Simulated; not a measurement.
# F4Zr: molecular dynamics, part 2 of 2

The plan is to follow the molecule's vibrations and see whether its bonds hold. The start is relaxed first. Runs: 150 steps of 1 fs at constant energy, with velocities drawn for 300 K; 150 steps of 1 fs under a Langevin thermostat, set from 2000 K to 500 K by a schedule.

RKS PBE0-D4/def2-SVP. The steps go on from the part before.

### 7 Run 2

150 steps of 1 fs under a Langevin thermostat, set from 2000 K to 500 K by a schedule, starting from the last frame of an earlier run, with new velocities.

The input, input.yaml:

```yaml
crystal:
  periodic: [false, false, false]
  atoms:
    - { symbol: Zr, position_ang: [0.00473, 0.015151, -4.9e-05] }
    - { symbol: F, position_ang: [0.113714, 0.035033, 1.904976] }
    - { symbol: F, position_ang: [1.82433, -0.067188, -0.522111] }
    - { symbol: F, position_ang: [-1.00192, 1.45459, -0.643467] }
    - { symbol: F, position_ang: [-0.955354, -1.495181, -0.735425] }
basis:
  gaussian: { orbitals: def2-SVP }
hamiltonian:
  xc: pbe0
  dispersion: d4
md:
  timestep: 1.0
  n_steps: 150
  ensemble: nvt_langevin
  temperature: 2000.0
  initial_velocities: maxwell_boltzmann
  seed: 71703
  friction: 0.05
  temperature_schedule:
    - { n_steps: 37, end_temperature: 2000.0 }
    - { n_steps: 113, end_temperature: 500.0 }
```

The run is started by

```
$ dft run input.yaml --threads 2 --pin off --max-ram 3072MiB --backend cpu --events-out ev --progress --plain --runs-dir out
```

The program printed, cut to the lines that bear on the results:

```text
Warning: RAYON_NUM_THREADS=2 ignored (pool sized by the plan → 2); use --threads N
[...]
Functional definition: PBE0
[...]
911 factors; integrals over basis functions are off by at most 3.1e-4 eV
[...]
mean field -12137.86374616 eV, -446.0582653319 hartree, gradient 1.2e-5 eV, S^2 0.000000; 0 other end points of the search recorded, 0 dependent functions left out
[...]
reference -12137.86380543 eV, -446.0582675099 hartree; 24, 24 occupied and 63, 63 virtual orbitals, 911 factors
md step     0: t =     0.00 fs  T =  1600.0 K (target 2000.0 K)  F+E_penalty+E_count = -12137.93588881 eV  E_kin = 1.034080 eV  (27 SCF iters)
[...]
md step    19: t =    19.00 fs  T =  1003.4 K (target 2000.0 K)  F+E_penalty+E_count = -12137.85449667 eV  E_kin = 0.648503 eV  (31 SCF iters, 3 dispersion substeps)
[...]
md step    38: t =    38.00 fs  T =  1484.6 K (target 1993.4 K)  F+E_penalty+E_count = -12137.61636038 eV  E_kin = 0.959490 eV  (29 SCF iters, 3 dispersion substeps)
[...]
md step    57: t =    57.00 fs  T =  1902.4 K (target 1741.2 K)  F+E_penalty+E_count = -12137.74338488 eV  E_kin = 1.229495 eV  (31 SCF iters, 3 dispersion substeps)
[...]
md step    74: t =    74.00 fs  T =  2311.5 K (target 1515.5 K)  F+E_penalty+E_count = -12137.51327919 eV  E_kin = 1.493944 eV  (29 SCF iters, 3 dispersion substeps)
md step    75: t =    75.00 fs  T =  2007.2 K (target 1502.2 K)  F+E_penalty+E_count = -12137.48281797 eV  E_kin = 1.297226 eV  (28 SCF iters, 3 dispersion substeps)
```

### 8 The log goes on: dynamics from the last frame of an earlier run

The log, continued, cut to the lines that bear on the results:

```text
md step    76: t =    76.00 fs  T =  2452.6 K (target 1488.9 K)  F+E_penalty+E_count = -12137.45236231 eV  E_kin = 1.585086 eV  (30 SCF iters, 3 dispersion substeps)
[...]
md step    94: t =    94.00 fs  T =  1776.3 K (target 1250.0 K)  F+E_penalty+E_count = -12136.98608574 eV  E_kin = 1.148048 eV  (28 SCF iters, 3 dispersion substeps)
[...]
md step   112: t =   112.00 fs  T =  1395.9 K (target 1011.1 K)  F+E_penalty+E_count = -12137.25275264 eV  E_kin = 0.902144 eV  (30 SCF iters, 3 dispersion substeps)
[...]
md step   130: t =   130.00 fs  T =  1337.2 K (target 772.1 K)  F+E_penalty+E_count = -12137.51937077 eV  E_kin = 0.864222 eV  (29 SCF iters, 3 dispersion substeps)
[...]
md step   148: t =   148.00 fs  T =  1395.3 K (target 533.2 K)  F+E_penalty+E_count = -12137.59216229 eV  E_kin = 0.901815 eV  (31 SCF iters, 3 dispersion substeps)
[...]
md step   149: t =   149.00 fs  T =  1476.7 K (target 519.9 K)  F+E_penalty+E_count = -12137.59778235 eV  E_kin = 0.954375 eV  (30 SCF iters, 3 dispersion substeps)
[...]
md step   150: t =   150.00 fs  T =  1215.5 K (target 506.6 K)  F+E_penalty+E_count = -12137.60579615 eV  E_kin = 0.785552 eV  (28 SCF iters, 3 dispersion substeps)
Total energy: -12137.60585528 eV, -446.0487880169 hartree
Atom 0 at    -0.082201     0.254416     0.004851 Å, force    -2.678945     1.810338    -0.806398 eV/Å
Atom 1 at     0.389120     0.327626     1.878768 Å, force     0.093137    -0.298422    -0.949278 eV/Å
Atom 2 at     1.132594     0.240766    -1.466375 Å, force     0.087857     0.012117     0.707187 eV/Å
Atom 3 at    -1.180459     1.918519    -0.243350 Å, force     1.601644    -2.217569     0.365554 eV/Å
Atom 4 at    -1.330887    -1.114974    -0.542189 Å, force     0.896308     0.693535     0.682935 eV/Å
Dipole moment:     0.342096    -0.209829     0.164962 e Å
```

Run time: 5.5 min. Hardware: 2 threads of Arm Neoverse V2, shared host; peak memory 0.16 GiB.

### 9 The trajectory

The trajectory, every 8 steps (energies from step 0):

```
time (fs)  T (K)  potential energy change (meV/atom)
      0.0   1600                                 0.0
      8.0   2265                                -3.3
     16.0   1712                                17.6
     24.0   1145                                11.5
     32.0   1817                                17.0
     40.0   1109                                72.9
     48.0    850                                51.3
     56.0   1631                                33.8
     64.0   1448                                69.2
     72.0   1823                                74.1
     80.0   1944                               137.8
     88.0   1360                               214.4
     96.0   1812                               174.1
    104.0   1804                               144.6
    112.0   1396                               136.6
    120.0   1652                               123.3
    128.0   1437                                97.1
    136.0   1495                                52.3
    144.0   1287                                65.0
    150.0   1215                                66.0
```

time (fs), T (K) and a bar:
```
      0.0       1600 ###############
      7.0       1938 ####################
     13.0       2590 ##############################
     20.0       1184 #########
     26.0        652 
     33.0       2131 #######################
     39.0       1281 ##########
     46.0        622 
     52.0       1627 ###############
     59.0       1564 ##############
     65.0       1598 ###############
     72.0       1823 ##################
     78.0       2140 #######################
     85.0       1483 #############
     91.0       1250 ##########
     98.0       1281 ##########
    104.0       1804 ##################
    111.0       1452 #############
    117.0       2322 ##########################
    124.0       1274 ##########
    130.0       1337 ###########
    137.0       1472 #############
    143.0       1298 ##########
    150.0       1215 #########
```

### 10 Positions and forces

Extended XYZ, with forces in eV/Å:

```xyz
5
time_fs=19.0 T=1003 dE=0.0814
Zr   -0.030   -0.028    0.001    0.900    3.020   -1.225
F    -0.189   -0.015    1.857   -0.058   -0.304    0.957
F     1.812   -0.113   -0.575   -0.841   -0.071    0.337
F    -0.762    1.727   -0.502    0.685   -1.623    0.375
F    -1.044   -1.296   -0.892   -0.686   -1.022   -0.444
5
time_fs=38.0 T=1485 dE=0.3195
Zr   -0.099    0.024   -0.038    2.008   -4.088   -0.728
F    -0.317    0.082    1.793   -0.266   -0.313    1.910
F     1.721   -0.247   -0.525    0.072    0.161    0.116
F    -0.631    1.664   -0.435   -1.413    4.402   -1.358
F    -1.008   -1.272   -1.089   -0.401   -0.163    0.061
5
time_fs=56.0 T=1631 dE=0.1690
Zr   -0.131    0.005   -0.127   -1.598   -0.200    1.260
F    -0.294    0.024    1.824    0.150   -0.415   -1.518
F     1.627   -0.320   -0.623    1.028    0.121   -0.167
F    -0.747    1.790   -0.412    0.209   -0.468   -0.364
F    -0.986   -1.401   -1.165    0.211    0.962    0.790
5
time_fs=75.0 T=2007 dE=0.4531
Zr   -0.211    0.050   -0.146   -0.254   -0.466   -0.096
F    -0.058    0.021    1.708    0.106   -0.555    1.278
F     1.380   -0.385   -0.963    1.929    0.283   -0.448
F    -0.752    1.832   -0.237   -0.513    1.189   -0.666
F    -0.961   -1.381   -1.114   -1.269   -0.451   -0.069
5
time_fs=94.0 T=1776 dE=0.9498
Zr   -0.263    0.120   -0.172    4.392    0.256    2.049
F     0.184    0.028    1.779   -0.635   -0.328   -2.410
F     1.331   -0.483   -1.240   -1.492    1.577    1.482
F    -0.829    1.943   -0.073   -0.235   -0.293   -0.704
F    -1.033   -1.326   -0.997   -2.030   -1.212   -0.417
5
time_fs=112.0 T=1396 dE=0.6831
Zr   -0.207    0.203   -0.109   -0.690   -1.229   -0.940
F     0.223    0.278    1.743    0.207   -0.657   -0.210
F     1.126   -0.301   -1.367    0.672    0.997    0.449
F    -0.989    1.947   -0.023    0.066   -0.385   -0.713
F    -1.126   -1.303   -0.981   -0.255    1.274    1.414
5
time_fs=131.0 T=1135 dE=0.3856
Zr   -0.144    0.252   -0.058    0.488   -0.957    0.391
F     0.350    0.444    1.793    0.224   -0.615   -0.391
F     1.072   -0.022   -1.475    0.819    0.512   -0.008
F    -1.060    1.849   -0.079   -0.866    1.350   -0.533
F    -1.175   -1.170   -0.747   -0.665   -0.290    0.540
5
time_fs=150.0 T=1215 dE=0.3301
Zr   -0.082    0.254    0.005   -2.679    1.810   -0.806
F     0.389    0.328    1.879    0.093   -0.298   -0.949
F     1.133    0.241   -1.466    0.088    0.012    0.707
F    -1.181    1.919   -0.243    1.602   -2.218    0.366
F    -1.331   -1.115   -0.542    0.896    0.694    0.683
```

Reading of run 2. The set-point goes from 2000 to 500 K in 150 fs, and the last tenth of the run averages 1265 K. Such a rate, of order 10^16 K/s, is far beyond any furnace or quench, and the atoms lag the set-point. No bond forms or breaks.

### 11 Outcome

This closing draws on all 2 parts.

```
                                 quantity                                     value
                  relaxation of the start                   2 moves, 0.412 eV lower
                            run 1: length                         150 steps of 1 fs
  run 1: temperature, first and last step                              300 and 55 K
          run 1: temperature, second half              mean 179 K, from 55 to 270 K
     run 1: potential energy, second half    +9 meV/atom from this run's first step
run 1: largest change of the total energy                             0.05 meV/atom
            run 1: bonds formed or broken                                         0
                            run 2: length                         150 steps of 1 fs
  run 2: temperature, first and last step                           1600 and 1215 K
          run 2: temperature, second half           mean 1497 K, from 947 to 2453 K
     run 2: potential energy, second half  +124 meV/atom from this run's first step
            run 2: bonds formed or broken                                         0
```

**Reading.** Mean temperatures of the second halves: 179 K, 1497 K. No bond formed or broke in any run. Averages from a run of 150 fs with 5 atoms are rough.
